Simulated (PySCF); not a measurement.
# C4H9O3: the cost of one run

Computed with tblite 0.8.0 and PySCF 2.14.0; each step states its level. No surroundings beyond the atoms listed, unless a continuum is named. Atoms count from 0, parts from 1.

### Step 1. Starting point

16 atoms, charge -1, multiplicity 1; geometry: GFN2-xTB. Parts: 1 = atoms 0–6, `CC(=O)[O-]`, charge -1; 2 = atoms 7–15, `CCO`, charge 0.

### Step 2. NMR shieldings: PBE0/pcSseg-1

What the job is given:

```
{"job": {"kind": "nmr", "xc": "PBE0", "basis": "pcSseg-1", "pop": false, "iso": false}, "charge": -1, "multiplicity": 1, "parts": [{"atoms": "0-6", "charge": -1, "multiplicity": 1}, {"atoms": "7-15", "charge": 0, "multiplicity": 1}]}
C      1.120440     1.358720    -0.454940
C      1.203020    -0.108280    -0.999070
O      1.842460    -0.908440    -0.281700
O      0.650580    -0.332200    -2.080240
H      0.143970     1.783700    -0.681000
H      1.299100     1.371950     0.618430
H      1.884880     1.956840    -0.951150
C      2.934330    -2.773100    -3.119180
C      1.779480    -3.460140    -2.387790
O      1.948630    -3.465430    -1.002160
H      3.885000    -3.224090    -2.836510
H      2.803790    -2.851090    -4.197710
H      2.941930    -1.723660    -2.837540
H      0.845950    -2.948460    -2.663940
H      1.708570    -4.513130    -2.701510
H      1.909350    -2.502740    -0.705280
```

With the program's defaults for keys left out, this is: GIAO PBE0/pcSseg-1 NMR shielding, non-relativistic, gas phase.

The run is started by

```bash
> OMP_NUM_THREADS=1 python cluster_run.py task.json out
```

One launch serves the whole session: the jobs run in the order shown.

**Question.** How long does this first job take on 1 thread of AMD EPYC 7B13, shared host, and how much memory does it need?

About 15 s, with a peak of 0.75 GiB.
